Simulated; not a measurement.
## KMg: vertical and adiabatic energies of changing the electron count, step by step

Computed with the program's Python interface.

At the Python prompt:
```pycon
>>> import itertools
>>> import dft as az
>>> from ase import Atoms
>>> from ase.data import atomic_numbers, covalent_radii
>>> import numpy as np
>>> atoms = Atoms(["K", "Mg"], positions=[
...     (0.0, 0.0, 0.0),
...     (0.0, 0.0, 3.3),
... ])
>>> molecule = az.Crystal.molecule_from_ase(atoms)
>>> calculation = (
...     molecule.calculation()
...     .basis(gaussian="def2-TZVP")
...     .functional("pbe")
...     .spin("collinear", total=1)
... )
>>> symbols = [site.symbol for site in molecule.cartesian_sites]
>>> start = np.array([site.position_ang for site in molecule.cartesian_sites], dtype=float)
>>> summary = calculation.relax(force_tolerance=0.01).run(threads=1).report

>>> end = np.array(summary["positions_ang"])
>>> minimum = az.Crystal.molecule()
>>> for symbol, place in zip(symbols, end):
...     minimum = minimum.atom(symbol, place.tolist())
...
>>> ion = minimum.calculation().basis(gaussian="def2-TZVP").functional("pbe").charge(1)
>>> vertical = ion.run(threads=1).report
>>> settled = ion.relax(force_tolerance=0.01, max_steps=80).run(threads=1).report
>>> print(f"vertical ionisation energy   {vertical['free_energy_ev'] - summary['free_energy_ev']:.3f} eV")
vertical ionisation energy   4.269 eV
>>> print(f"adiabatic, no zero point     {settled['free_energy_ev'] - summary['free_energy_ev']:.3f} eV")
adiabatic, no zero point     4.264 eV
>>> print(f"relaxation energy of the ion {vertical['free_energy_ev'] - settled['free_energy_ev']:.3f} eV")
relaxation energy of the ion 0.005 eV
>>> ionised = np.array(settled["positions_ang"])
>>> # pairs closer than 1.2 times the sum of covalent radii, before or after
>>> radius = [covalent_radii[atomic_numbers[s]] for s in symbols]
>>> span = lambda where, i, j: np.linalg.norm(where[i] - where[j])
>>> bonded = [(i, j) for i, j in itertools.combinations(range(len(symbols)), 2) if min(span(end, i, j), span(ionised, i, j)) < 1.2 * (radius[i] + radius[j])]
>>> print("pair        before    after (A)")
pair        before    after (A)
>>> for i, j in bonded:
...     print(f"{symbols[i]}{i}-{symbols[j]}{j}".ljust(10), f"{span(end, i, j):8.4f} {span(ionised, i, j):8.4f}")
...
K0-Mg1       3.8990   3.7579
```

Notes:
- The settings weren't tested for convergence.
- The energies are electronic: no zero-point or thermal terms, and the basis set is short of its limit. The product may relax into another structure. 
- The species is open-shell (spin multiplicity 2).
- Only the spin states typed were run; another state of an ion can lie lower, by up to an eV or two.
- The spin state was assumed, and another may lie lower.
- It ran for 30 s on 1 thread of Arm Neoverse V1 (shared host), peak memory 0.22 GiB.

(Lines on the test bed's own set-up are left out of the output.)
